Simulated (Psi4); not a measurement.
# CH5FOSi (SMILES CO[SiH2]F): CCSD(T)/def2-SVP

What is the energy change on altering one bond length of CH5FOSi at CCSD(T)/def2-SVP? 

The results are computed with Psi4 1.11.

3 further runs of the same task are left out: 3 set aside as unsound or not needed. Runs told in other sessions of the task aren't counted.

## (1) The system as given

CH5FOSi: 9 atoms, total charge 0, spin state singlet. As SMILES, `CO[SiH2]F`. The shape is that of a PBE0-D4/def2-TZVP optimisation. This is one conformer, not always the lowest.

Bond lengths: C1–O2 1.412 Å, O2–Si3 1.623 Å, Si3–F4 1.598 Å, C1–H5 1.094 Å, C1–H6 1.091 Å, C1–H7 1.096 Å, Si3–H8 1.474 Å, Si3–H9 1.483 Å. Some angles: C1–O2–Si3 125.2°, O2–Si3–F4 111.1°, O2–C1–H5 110.6°, O2–C1–H6 108.3°, O2–C1–H7 111.7°, O2–Si3–H8 106.8°, O2–Si3–H9 110.6°, F4–Si3–H8 108.2°, F4–Si3–H9 105.9°, H5–C1–H6 108.8°.

## (2) A single-point energy at CCSD(T)/def2-SVP

ch5fosi.inp

```
memory 2200 mb

molecule {
  C
  O 1 R2
  Si 2 R3 1 A3
  F 3 R4 2 A4 1 D4
  H 1 R5 2 A5 3 D5
  H 1 R6 5 A6 2 D6
  H 1 R7 6 A7 5 D7
  H 3 R8 4 A8 2 D8
  H 3 R9 8 A9 2 D9

  R2 = 1.411971
  R3 = 1.622544
  A3 = 125.16231
  R4 = 1.59753
  A4 = 111.11274
  D4 = -70.13521
  R5 = 1.093506
  A5 = 110.64255
  D5 = 82.54198
  R6 = 1.090769
  A6 = 108.82825
  D6 = -118.84614
  R7 = 1.096019
  A7 = 108.59726
  D7 = 118.27041
  R8 = 1.47444
  A8 = 108.18408
  D8 = 116.98007
  R9 = 1.483344
  A9 = 114.16085
  D9 = 122.64748
  symmetry c1
  no_reorient
  no_com
}

set {
  puream          true
  e_convergence   1e-09
  d_convergence   1e-08
  scf_type        pk
  num_frozen_docc 8
}

energy("ccsd(t)/def2-SVP")
print_variables()
```

On the command line:

```bash
$ psi4 ch5fosi.inp ch5fosi.out -n 1
```

ch5fosi.out:

```text
[...]
  Running in c1 symmetry.
[...]
  Nuclear repulsion =  182.271963020441149
[...]
  Multiplicity = 1
[...]
  Nalpha       = 21
  Nbeta        = 21
[...]
    Number of basis functions: 85
[...]
   @RHF iter   1:  -503.75594176540778   -8.19062e-01   5.06898e-03 ADIIS/DIIS
[...]
   @RHF iter  11:  -503.84394583423398   -3.29692e-12   3.67752e-09 DIIS
[...]
    Orbital Energies [Eh]
    ---------------------
    Doubly Occupied:
       1A    -68.821067     2A    -26.273151     3A    -20.558963
       4A    -11.299069     5A     -6.183187     6A     -4.295638
       7A     -4.294292     8A     -4.293146     9A     -1.557286
      10A     -1.353346    11A     -0.938414    12A     -0.767392
      13A     -0.687998    14A     -0.673881    15A     -0.670863
      16A     -0.636116    17A     -0.631714    18A     -0.573510
      19A     -0.505985    20A     -0.479898    21A     -0.466179
[...]
  @RHF Final Energy:  -503.84394583423398
   => Energetics <=
    Nuclear Repulsion Energy =            182.2719630204411487
    One-Electron Energy =               -1060.3096312738800862
    Two-Electron Energy =                 374.1937224192049598
    Total Energy =                       -503.8439458342339776
[...]
 Multipole Moments:
 ------------------------------------------------------------------------------------
     Multipole            Electronic (a.u.)      Nuclear  (a.u.)        Total (a.u.)
 ------------------------------------------------------------------------------------
 L = 1.  Multiply by 2.5417464519 to convert [e a0] to [Debye]
 Dipole X            :         -3.1582377            3.6635458            0.5053081
 Dipole Y            :         -2.6895153            2.7726126            0.0830973
 Dipole Z            :          3.7427598           -4.2751384           -0.5323786
 Magnitude           :                                                    0.7386937
[...]
      * MP2 total energy                      = -504.452592125015428
[...]
      * CCSD total energy                     = -504.489513175718741
[...]
      * CCSD(T) total energy                  = -504.502457356397770
[...]
```

It took 47 s on 1 thread of AMD EPYC 7R43 (Zen 3), shared host; peak memory 0.49 GiB.

## (3) The distorted shape

ch5fosi.dat

```
memory 2200 MB

molecule system {
  0 1
  C     -0.553946     1.469745    -0.933766
  O     -1.017346     0.254845    -0.383366
  Si     0.168900    -1.127700     0.679900
  F      1.202000    -1.865200    -0.290100
  H     -0.084146     1.298045    -1.906166
  H     -1.409646     2.132645    -1.068366
  H      0.169654     1.962545    -0.274366
  H     -0.748200    -2.141700     1.231900
  H      0.992400    -0.434200     1.700300
  symmetry c1
  no_reorient
  no_com
}

set globals {
  basis def2-SVP
  puream true
  e_convergence 1e-09
  d_convergence 1e-08
  scf_type pk
  num_frozen_docc 8
}

energy('ccsd(t)')
```

On the command line:

```bash
$ psi4 ch5fosi.dat ch5fosi.out -n 1
```

ch5fosi.out:

```text
[...]
  Running in c1 symmetry.
[...]
  Nuclear repulsion =  166.625857102201280
[...]
  Multiplicity = 1
[...]
  Nalpha       = 21
  Nbeta        = 21
[...]
    Number of basis functions: 85
[...]
   @RHF iter   1:  -503.65067062484837   -1.20781e+00   5.66247e-03 ADIIS/DIIS
[...]
   @RHF iter  12:  -503.76788174242404   -1.17097e-11   5.74021e-09 DIIS
[...]
    Orbital Energies [Eh]
    ---------------------
    Doubly Occupied:
       1A    -68.875711     2A    -26.302702     3A    -20.527010
       4A    -11.265893     5A     -6.231603     6A     -4.343947
       7A     -4.341678     8A     -4.341543     9A     -1.584030
      10A     -1.260242    11A     -0.879342    12A     -0.786455
      13A     -0.693318    14A     -0.687090    15A     -0.651946
      16A     -0.599159    17A     -0.594692    18A     -0.560136
      19A     -0.516866    20A     -0.420886    21A     -0.416536
[...]
  @RHF Final Energy:  -503.76788174242404
   => Energetics <=
    Nuclear Repulsion Energy =            166.6258571022012802
    One-Electron Energy =               -1029.0259086118837786
    Two-Electron Energy =                 358.6321697672584605
    Total Energy =                       -503.7678817424240378
[...]
 Multipole Moments:
 ------------------------------------------------------------------------------------
     Multipole            Electronic (a.u.)      Nuclear  (a.u.)        Total (a.u.)
 ------------------------------------------------------------------------------------
 L = 1.  Multiply by 2.5417464519 to convert [e a0] to [Debye]
 Dipole X            :         -0.8274898            1.2098367            0.3823469
 Dipole Y            :         35.7312960          -35.7158899            0.0154061
 Dipole Z            :          4.6648918           -3.9278373            0.7370545
 Magnitude           :                                                    0.8304673
[...]
      * MP2 total energy                      = -504.387170339751663
[...]
      * CCSD total energy                     = -504.423218262167097
[...]
      * CCSD(T) total energy                  = -504.438153614733267
[...]
```

It took 54 s on 1 thread of AMD EPYC 7R43 (Zen 3), shared host; peak memory 0.5 GiB.

## (4) Outcome

At CCSD(T)/def2-SVP, 8 core orbitals frozen:

| quantity | value |
| --- | --- |
| first shape: total energy | -504.50246 Eh |
| first shape: HOMO energy (Hartree–Fock orbitals) | -12.69 eV |
| first shape: LUMO energy (Hartree–Fock orbitals) | 4.67 eV |
| first shape: HOMO–LUMO gap (Hartree–Fock orbitals) | 17.36 eV |
| first shape: correlation energy (8 core orbitals frozen) | -658.5 mEh |
| first shape: (T) correction | -12.94 mEh |
| first shape: T1 diagnostic | 0.011 |
| distorted shape: total energy | -504.43815 Eh |
| distorted shape: HOMO energy (Hartree–Fock orbitals) | -11.33 eV |
| distorted shape: LUMO energy (Hartree–Fock orbitals) | 3.31 eV |
| distorted shape: HOMO–LUMO gap (Hartree–Fock orbitals) | 14.64 eV |
| distorted shape: correlation energy (8 core orbitals frozen) | -670.3 mEh |
| distorted shape: (T) correction | -14.94 mEh |
| distorted shape: T1 diagnostic | 0.015 |
| energy change with the O2–Si3 bond stretched from 1.623 to 2.109 Å | 1.750 eV |

With the O2–Si3 bond stretched from 1.623 to 2.109 Å the energy rises by 1.75 eV (169 kJ/mol). The first shape isn't relaxed at this level, so the change isn't measured from a minimum. The triples (first shape) make up 2.0 % of the correlation energy. The triples (distorted shape) make up 2.2 % of the correlation energy.
